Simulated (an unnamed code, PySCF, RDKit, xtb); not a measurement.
# GeNH4S+: a search for the lowest isomer, part 2 of 2

Task: start from the formula GeNH4S+ (charge +1), draw up candidate structures, narrow them down in stages, and characterise the one that lies lowest at 298.15 K.

xtb, the unnamed code and PySCF; isolated molecules. Earlier steps stand in the parts before.

### 11 Free energies and the winner

Energies in kcal/mol from c341a; G adds the thermal terms to the CCSD(T)/def2-TZVP energy. The columns left of the relaxed level are at the tight-binding geometries.

```tsv
label	SMILES	spin	GFN2-xTB	HF/STO-3G	r2SCAN-D4/def2-SVP	PBE0-D3(BJ)/def2-SVP	HF/def2-TZVP	MP2/def2-TZVP	CCSD(T)/def2-TZVP	G	share at equilibrium	T1
c341a	[NH3][Ge][SH] ‡	singlet	0.0	0.0	0.0	0.0	0.0	0.0	0.0	0.0	100.0 %	0.014
c914a	[NH3][Ge][SH] ‡	singlet	4.6	8.1	5.6	5.1	4.1	4.6	4.2	4.6	< 0.1 %	0.015
c982	[NH2+]=[GeH][SH]	singlet	34.7	-1.3	22.9	24.0	18.2	17.2	19.0	17.4	< 0.1 %	0.014
```

‡ marks the bonded skeleton alone, with all bonds drawn single: no Lewis structure was assigned that passes a check against the bond lengths.

Lowest found: c341a, `[NH3][Ge][SH]` ‡, a singlet of point group Cs. Bond lengths: Ge1–N2 2.143 Å, Ge1–S3 2.192 Å, N2–H4 1.027 Å, N2–H5 1.027 Å, N2–H6 1.027 Å, S3–H7 1.355 Å. Angles: N2–Ge1–S3 88.4°, Ge1–N2–H4 110.7°, Ge1–N2–H5 110.7°, Ge1–N2–H6 115.1°, Ge1–S3–H7 94.8°, H4–N2–H5 105.9°, H4–N2–H6 107.0°, H5–N2–H6 107.0°.

```xyz
7

Ge    2.4956    1.6525    0.2709
N     1.7685    0.2258    1.6954
S     1.4374    3.2149    1.3870
H     1.2106   -0.4996    1.2297
H     2.5488   -0.2653    2.1476
H     1.1859    0.6167    2.4449
H     1.8228    4.2220    0.5657
```

‡ marks the bonded skeleton alone, with all bonds drawn single: no Lewis structure was assigned that passes a check against the bond lengths.

### 12 Density, orbitals and dipole (PBE0/def2-TZVPD)

File input.yaml:

```yaml
crystal:
  periodic: [false, false, false]
  atoms:
    - {symbol: Ge, position_ang: [2.495602, 1.652461, 0.270890]}
    - {symbol: "N", position_ang: [1.768528, 0.225822, 1.695446]}
    - {symbol: S, position_ang: [1.437419, 3.214888, 1.386959]}
    - {symbol: H, position_ang: [1.210627, -0.499606, 1.229691]}
    - {symbol: H, position_ang: [2.548792, -0.265265, 2.147564]}
    - {symbol: H, position_ang: [1.185882, 0.616742, 2.444908]}
    - {symbol: H, position_ang: [1.822836, 4.222004, 0.565706]}
basis:
  gaussian: {orbitals: def2-TZVPD}
total_charge: 1
hamiltonian: {xc: {name: PBE0}}
output: {forces: true, orbitals: {seedname: orbitals}}
```

Started as:

```
$ dft run input.yaml --threads 1 --pin off --max-ram 2610MiB --events-out events.jsonl --progress --plain --runs-dir runs
```

Standard output, shortened:

```text
Warning: RAYON_NUM_THREADS=1 ignored (pool sized by the plan → 1); use --threads N
Functional definition: PBE0
  name "PBE0"
[...]
1124 factors; their error is unknown
[...]
mean field -68891.60322648 eV, -2531.7197221675 hartree, gradient 1.1e-5 eV, S^2 0.000000; 0 other end points of the search recorded, 0 dependent functions left out
[...]
reference -68891.60325940 eV, -2531.7197233772 hartree; 29, 29 occupied and 144, 144 virtual orbitals, 1124 factors
Total energy: -68891.60325940 eV, -2531.7197233772 hartree
Atom 0 at     2.495602     1.652461     0.270890 Å, force    -0.094941     0.057143     0.122393 eV/Å
Atom 1 at     1.768528     0.225822     1.695446 Å, force    -0.089055    -0.243013     0.191898 eV/Å
Atom 2 at     1.437419     3.214888     1.386959 Å, force     0.089222     0.090781    -0.152652 eV/Å
Atom 3 at     1.210627    -0.499606     1.229691 Å, force     0.144867     0.199256     0.097815 eV/Å
Atom 4 at     2.548792    -0.265265     2.147564 Å, force    -0.184084     0.141700    -0.127892 eV/Å
Atom 5 at     1.185882     0.616742     2.444908 Å, force     0.166957    -0.082494    -0.221945 eV/Å
Atom 6 at     1.822836     4.222004     0.565706 Å, force    -0.032967    -0.163373     0.090383 eV/Å
Dipole moment:    -0.068524    -0.757702     0.297896 e Å
```

Run time: 9.3 s. Hardware: 1 thread of Intel Xeon Platinum 8259CL at 2.50GHz (Skylake/Cascade Lake), shared host.

### 13 Frequencies after a tight-binding relaxation (GFN2-xTB)

File start.xyz:

```xyz
7
c341a
Ge     2.495602     1.652461     0.270890
N      1.768528     0.225822     1.695446
S      1.437419     3.214888     1.386959
H      1.210627    -0.499606     1.229691
H      2.548792    -0.265265     2.147564
H      1.185882     0.616742     2.444908
H      1.822836     4.222004     0.565706
```

Started as:

```
$ xtb start.xyz --gfn 2 --ohess tight --chrg 1
```

Standard output, shortened:

```text
* xtb version 6.7.1
[...]
          :  # basis functions                  28          :
[...]
          :  # electrons                        18          :
[...]
          :  Hamiltonian                  GFN2-xTB          :
[...]
          :  net charge                          1          :
          :  unpaired electrons                  0          :
[...]
   *** convergence criteria satisfied after 15 iterations ***
[...]
   *** GEOMETRY OPTIMIZATION CONVERGED AFTER 5 ITERATIONS ***
[...]
   *** convergence criteria satisfied after 3 iterations ***
[...]
         ::                     SUMMARY                     ::
         :::::::::::::::::::::::::::::::::::::::::::::::::::::
         :: total energy              -9.767951260291 Eh    ::
         :: gradient norm              0.000540286472 Eh/a0 ::
         :: HOMO-LUMO gap              3.024014706759 eV    ::
         ::.................................................::
         :: SCC energy                -9.834137830335 Eh    ::
         :: -> isotropic ES            0.082083192769 Eh    ::
         :: -> anisotropic ES         -0.005874864579 Eh    ::
         :: -> anisotropic XC          0.003478975491 Eh    ::
         :: -> dispersion             -0.003182287533 Eh    ::
         :: repulsion energy           0.066186570044 Eh    ::
         :: add. restraining           0.000000000000 Eh    ::
         :: total charge               1.000000000000 e     ::
         :::::::::::::::::::::::::::::::::::::::::::::::::::::
[...]
         9        2.0000           -0.5800249             -15.7833 (HOMO)
        10                         -0.4688944             -12.7593 (LUMO)
[...]
     #   Z          covCN         q      C6AA      α(0)
     1  32 Ge       1.580     0.417   247.485    32.947
     2   7 N        3.267    -0.304    27.801     7.831
     3  16 S        1.814    -0.109   145.617    20.311
     4   1 H        0.859     0.253     0.871     1.462
     5   1 H        0.859     0.253     0.871     1.462
     6   1 H        0.859     0.262     0.838     1.434
     7   1 H        0.923     0.227     0.971     1.541
[...]
          | TOTAL ENERGY               -9.767951260291 Eh   |
          | TOTAL ENTHALPY             -9.717041584084 Eh   |
          | TOTAL FREE ENERGY          -9.754627957485 Eh   |
          | GRADIENT NORM               0.000540281997 Eh/α |
[...]
```

### 14 Electronic excitations (TD-B3LYP/def2-SVPD)

An in-house driver calls PySCF's response routines at TD-B3LYP/def2-SVPD; it has no typed input.

Standard output:

```text
coarse grid: 28744 points
cycle   1  E = -2531.7413510150  dE = -3.289e-01  |g| = 4.882e-01  |ddm| = 3.005e+00
cycle   2  E = -2531.5661000227  dE =  1.753e-01  |g| = 8.979e-01  |ddm| = 1.670e+00
cycle   3  E = -2531.7897237905  dE = -2.236e-01  |g| = 1.379e-01  |ddm| = 1.209e+00
cycle   4  E = -2531.7959957820  dE = -6.272e-03  |g| = 3.459e-02  |ddm| = 2.404e-01
cycle   5  E = -2531.7963066755  dE = -3.109e-04  |g| = 1.640e-02  |ddm| = 5.861e-02
cycle   6  E = -2531.7963696032  dE = -6.293e-05  |g| = 2.018e-03  |ddm| = 1.561e-02
cycle   7  E = -2531.7963706674  dE = -1.064e-06  |g| = 3.645e-04  |ddm| = 3.497e-03
final grid: 57264 points
cycle   8  E = -2531.7963640443  dE = -3.316e-09  |g| = 4.215e-04  |ddm| = 2.270e-03
cycle   9  E = -2531.7963640070  dE =  3.732e-08  |g| = 5.737e-04  |ddm| = 1.208e-03
cycle  10  E = -2531.7963640958  dE = -8.878e-08  |g| = 7.697e-05  |ddm| = 6.609e-04
cycle  11  E = -2531.7963640972  dE = -1.404e-09  |g| = 5.720e-06  |ddm| = 8.017e-05
cycle  12  E = -2531.7963640972  dE = -2.183e-11  |g| = 2.907e-06  |ddm| = 1.344e-05
converged SCF energy = -2531.7963640972

Static polarisability (au): isotropic 57.760, principal 43.230 55.894 74.157

Singlet excitations
state   eV       nm        f      main configurations
  1   3.9460    314.2   0.01428   H->L 0.99
  2   4.6139    268.7   0.04719   H-1->L 0.90
  3   5.6432    219.7   0.00000   H-1->L+1 0.99
  4   5.9273    209.2   0.12297   H->L+1 0.90
  5   6.6333    186.9   0.01091   H-2->L 0.77, H-3->L 0.11
  6   6.8186    181.8   0.00263   H-1->L+2 0.81
  7   6.8988    179.7   0.00633   H->L+2 0.98
  8   7.0161    176.7   0.00425   H-3->L 0.85, H-2->L 0.10

Triplet excitations (Tamm-Dancoff, eV): 2.9201 3.2282 4.8029
```

The roots found:

```tsv
excited state	energy (eV)	strength
1	3.946	0.0143
2	4.614	0.0472
3	5.643	0.0000
4	5.927	0.1230
5	6.633	0.0109
6	6.819	0.0026
7	6.899	0.0063
8	7.016	0.0043
```

### 15 NMR shieldings (GIAO PBE0/pcSseg-1)

An in-house driver calls PySCF's response routines at GIAO PBE0/pcSseg-1; it has no typed input.

Standard output:

```text
coarse grid: 28744 points
cycle   1  E = -2531.3564907279  dE = -3.892e-01  |g| = 8.719e-01  |ddm| = 2.325e+00
cycle   2  E = -2531.1992295935  dE =  1.573e-01  |g| = 1.120e+00  |ddm| = 1.613e+00
cycle   3  E = -2531.4148537205  dE = -2.156e-01  |g| = 2.292e-01  |ddm| = 1.233e+00
cycle   4  E = -2531.4328136639  dE = -1.796e-02  |g| = 5.516e-02  |ddm| = 3.669e-01
cycle   5  E = -2531.4335365976  dE = -7.229e-04  |g| = 1.167e-02  |ddm| = 6.068e-02
cycle   6  E = -2531.4335600441  dE = -2.345e-05  |g| = 5.558e-03  |ddm| = 1.097e-02
cycle   7  E = -2531.4335660750  dE = -6.031e-06  |g| = 5.121e-04  |ddm| = 3.657e-03
final grid: 57264 points
cycle   8  E = -2531.4335632410  dE = -3.001e-08  |g| = 4.702e-04  |ddm| = 1.223e-03
cycle   9  E = -2531.4335632208  dE =  2.018e-08  |g| = 5.751e-04  |ddm| = 1.006e-03
cycle  10  E = -2531.4335632982  dE = -7.745e-08  |g| = 8.579e-05  |ddm| = 5.636e-04
cycle  11  E = -2531.4335633001  dE = -1.867e-09  |g| = 1.101e-05  |ddm| = 8.262e-05
cycle  12  E = -2531.4335633001  dE = -2.638e-11  |g| = 4.426e-06  |ddm| = 1.999e-05
converged SCF energy = -2531.4335633001

GIAO shielding tensors (ppm)
atom      isotropic    diamagn.    paramagn.     s11        s22        s33       span
  0 Ge     664.328    2752.604   -2088.277   -848.950   1092.553   1749.380   2598.330
  1 N      204.241     318.574    -114.333    172.471    215.634    224.618     52.147
  2 S      123.450    1056.338    -932.888   -779.084    531.946    617.487   1396.572
  3 H       27.562      31.969      -4.407     22.428     22.775     37.481     15.053
  4 H       27.549      26.336       1.213     22.436     22.743     37.468     15.031
  5 H       27.025      29.511      -2.485     21.166     24.731     35.179     14.013
  6 H       23.603      26.008      -2.405     20.912     21.532     28.365      7.454
```

Isotropic shieldings (absolute, not shifts):

```tsv
atoms	shielding (ppm)
Ge1	664.3
N2	204.2
S3	123.4
H4	27.56
H5	27.55
H6	27.03
H7	23.60
```

### 16 One electron fewer at the same geometry (PBE0/def2-TZVPD)

input.yaml, as its differences from that of step 12:

```diff
@@ -12,4 +12,4 @@
   gaussian: {orbitals: def2-TZVPD}
-total_charge: 1
-hamiltonian: {xc: {name: PBE0}}
-output: {forces: true, orbitals: {seedname: orbitals}}
+total_charge: 2
+hamiltonian: {xc: pbe0}
+magnetization: {spin_polarized: true, initial_magnetization: 1}
```

Started as:

```
$ dft run input.yaml --threads 1 --pin off --max-ram 2610MiB --events-out events.jsonl --progress --plain --runs-dir runs
```

Standard output:

```text
Warning: RAYON_NUM_THREADS=1 ignored (pool sized by the plan → 1); use --threads N
[... 2 set-up lines as earlier in the session ...]
  parameter a = 0.25
  parameter kappa = 0.804
  parameter beta = 0.06672455060314922
  exchange = (1 - a)*pbe_x(kappa = kappa, mu = beta*pi^2/3) + a*exact_x
  correlation = pbe_c(beta = beta)
1124 factors; their error is unknown
mean field evaluation 1: about -68855.1138 eV, gradient 7.3e1 eV
mean field evaluation 2: about -68801.2879 eV, gradient 1.1e2 eV
mean field evaluation 4: about -68874.2931 eV, gradient 2.0e1 eV
mean field evaluation 8: about -68876.3520 eV, gradient 2.0e-1 eV
mean field evaluation 16: about -68876.6072 eV, gradient 3.1e-3 eV
mean field evaluation 32: about -68876.6072 eV, gradient 3.5e-5 eV
mean field -68876.60718768 eV, -2531.1686279059 hartree, gradient 6.0e-6 eV, S^2 0.760899; 2 other end points of the search recorded, 0 dependent functions left out
reference -68876.60721603 eV, -2531.1686289478 hartree; 29, 28 occupied and 144, 145 virtual orbitals, 1124 factors
Total energy: -68876.60721603 eV, -2531.1686289478 hartree
```

Run time: 42 s. Hardware: 1 thread of Intel Xeon Platinum 8259CL at 2.50GHz (Skylake/Cascade Lake), shared host; peak memory 0.76 GiB.

Difference from the parent: 15.00 eV.

### 17 One electron more at the same geometry (PBE0/def2-TZVPD)

File input.yaml:

```yaml
crystal:
  periodic: [false, false, false]
  atoms:
    - symbol: Ge
      position_ang: [2.495602, 1.652461, 0.270890]
    - symbol: N
      position_ang: [1.768528, 0.225822, 1.695446]
    - symbol: S
      position_ang: [1.437419, 3.214888, 1.386959]
    - symbol: H
      position_ang: [1.210627, -0.499606, 1.229691]
    - symbol: H
      position_ang: [2.548792, -0.265265, 2.147564]
    - symbol: H
      position_ang: [1.185882, 0.616742, 2.444908]
    - symbol: H
      position_ang: [1.822836, 4.222004, 0.565706]
basis:
  gaussian: {orbitals: def2-TZVPD}
hamiltonian: {xc: pbe0}
magnetization: {spin_polarized: true, initial_magnetization: 1}
scf: {lower_state_search: "off"}
```

Started as:

```
$ dft run input.yaml --threads 1 --pin off --max-ram 2610MiB --events-out events.jsonl --progress --plain --runs-dir runs
```

Standard output, shortened:

```text
Warning: RAYON_NUM_THREADS=1 ignored (pool sized by the plan → 1); use --threads N
[... 2 set-up lines as earlier in the session ...]
[...]
1124 factors; their error is unknown
[...]
mean field -68897.26105871 eV, -2531.9276436668 hartree, gradient 2.5e-6 eV, S^2 0.755786; 0 other end points of the search recorded, 0 dependent functions left out
reference -68897.26110252 eV, -2531.9276452767 hartree; 30, 29 occupied and 143, 144 virtual orbitals, 1124 factors
Total energy: -68897.26110252 eV, -2531.9276452767 hartree
Checks for a lower state left out: stability, starts, cluster_reference, orbital_swaps, neighbouring_geometries, increment
```

Wall time 9.3 s (1 thread of Intel Xeon Platinum 8259CL at 2.50GHz (Skylake/Cascade Lake), shared host).

Parent less the species with the added electron: 5.66 eV.

### 18 The triplet at the same geometry (PBE0/def2-TZVPD)

File input.yaml:

```yaml
crystal:
  periodic: [false, false, false]
  atoms:
    - {symbol: Ge, position_ang: [2.495602, 1.652461, 0.270890]}
    - {symbol: N, position_ang: [1.768528, 0.225822, 1.695446]}
    - {symbol: S, position_ang: [1.437419, 3.214888, 1.386959]}
    - {symbol: H, position_ang: [1.210627, -0.499606, 1.229691]}
    - {symbol: H, position_ang: [2.548792, -0.265265, 2.147564]}
    - {symbol: H, position_ang: [1.185882, 0.616742, 2.444908]}
    - {symbol: H, position_ang: [1.822836, 4.222004, 0.565706]}
basis:
  gaussian:
    orbitals: def2-TZVPD
hamiltonian:
  xc: {name: PBE0}
magnetization:
  spin_polarized: true
  initial_magnetization: 2
total_charge: 1
```

Started as:

```
$ dft run input.yaml --threads 1 --pin off --max-ram 2610MiB --events-out events.jsonl --progress --plain --runs-dir runs
```

Standard output, shortened:

```text
Warning: RAYON_NUM_THREADS=1 ignored (pool sized by the plan → 1); use --threads N
[... 7 set-up lines as earlier in the session ...]
1124 factors; their error is unknown
mean field evaluation 1: about -68877.1764 eV, gradient 5.4e1 eV
mean field evaluation 2: about -68856.9453 eV, gradient 7.8e1 eV
mean field evaluation 4: about -68888.4469 eV, gradient 4.4e0 eV
mean field evaluation 8: about -68888.5312 eV, gradient 1.6e-1 eV
mean field evaluation 16: about -68888.7859 eV, gradient 7.5e-4 eV
mean field -68888.78591477 eV, -2531.6161878717 hartree, gradient 1.5e-5 eV, S^2 2.008661; 2 other end points of the search recorded, 0 dependent functions left out
reference -68888.78594695 eV, -2531.6161890540 hartree; 30, 28 occupied and 143, 145 virtual orbitals, 1124 factors
Total energy: -68888.78594695 eV, -2531.6161890540 hartree
```

Wall time 19 s (1 thread of Intel Xeon Platinum 8259CL at 2.50GHz (Skylake/Cascade Lake), shared host); peak memory 0.52 GiB.

It lies 2.82 eV above the singlet.

### 19 Stability of the closed-shell solution (PBE0/def2-SVP)

File mol.xyz:

```xyz
7

Ge     2.495602     1.652461     0.270890
N      1.768528     0.225822     1.695446
S      1.437419     3.214888     1.386959
H      1.210627    -0.499606     1.229691
H      2.548792    -0.265265     2.147564
H      1.185882     0.616742     2.444908
H      1.822836     4.222004     0.565706
```

File job.py:

```python
from pyscf import gto, dft

system = gto.M(
    atom='mol.xyz',
    max_memory=1860,
    basis='def2-svp',
    verbose=3,
    spin=0,
    charge=1,
)

mf = dft.RKS(system, xc='pbe0')
mf = mf.density_fit(auxbasis='def2-universal-jkfit')
mf.grids.level = 3
mf.max_cycle = 100
mf.kernel()
if not mf.converged:
    mf = mf.newton().run(mf.mo_coeff, mf.mo_occ)

e_tot = mf.e_tot
print('E(%s) = %.9f' % ('PBE0', e_tot))
mo_i, mo_e, stable_i, stable_e = mf.stability(internal=True, external=True, return_status=True)
print('stable: internal', stable_i, 'external', stable_e)
```

Started as:

```
$ OMP_NUM_THREADS=1 python job.py
```

Standard output:

```text
converged SCF energy = -2531.25476795547
E(PBE0) = -2531.254767955
<class 'pyscf.df.df_jk.DFRKS'> wavefunction is stable in the internal stability analysis
<class 'pyscf.df.df_jk.DFRKS'> wavefunction is stable in the real -> complex stability analysis
<class 'pyscf.df.df_jk.DFRKS'> wavefunction is stable in the RHF/RKS -> UHF/UKS stability analysis
stable: internal True external True
```

### 20 What came out

What follows sums up all 2 parts.

| quantity | value |
| --- | --- |
| lowest structure found | [NH3][Ge][SH] ‡, singlet, Cs |
| next finalist | [NH3][Ge][SH] ‡, singlet, 4.6 kcal/mol higher in G |
| share at equilibrium, among the finalists | 100.0 % |
| funnel | 39 starts, 32 minima at GFN2-xTB, 7 screening runs, 3 relaxed, 3 ranked |
| harmonic wavenumbers, lowest and highest (PBE0-D3(BJ)/def2-SVP) | 28 and 3555 cm⁻¹ |
| rotational constants, same geometry | 0.2548, 0.1316, 0.08802 cm⁻¹ |
| HOMO energy (PBE0/def2-TZVPD) | -12.80 eV |
| LUMO energy (PBE0/def2-TZVPD) | -7.60 eV |
| HOMO–LUMO gap (PBE0/def2-TZVPD) | 5.19 eV |
| lowest excitation (TD-B3LYP/def2-SVPD) | 3.95 eV (f = 0.014) |
| strongest of the states computed, same level | 5.93 eV (f = 0.123) |
| lowest triplet excitation, same level, Tamm-Dancoff | 2.92 eV |
| vertical ionisation energy | 15.00 eV |
| vertical recombination energy (electron added) | 5.66 eV |
| vertical triplet less singlet | +2.82 eV |

`[NH3][Ge][SH]` ‡ comes out lowest. The next finalist is drawn with the same bonds. GFN2-xTB, r2SCAN-D4/def2-SVP, PBE0-D3(BJ)/def2-SVP, HF/def2-TZVP and MP2/def2-TZVP already put its bonding pattern lowest among the structures in one piece; HF/STO-3G favours the singlet [NH2+]=[GeH][SH]. Lowest found is not proven lowest: the search is finite, and each finalist counts with one conformer. Patterns outside the rules of the enumeration were met only by chance.

‡ marks the bonded skeleton alone, with all bonds drawn single: no Lewis structure was assigned that passes a check against the bond lengths.
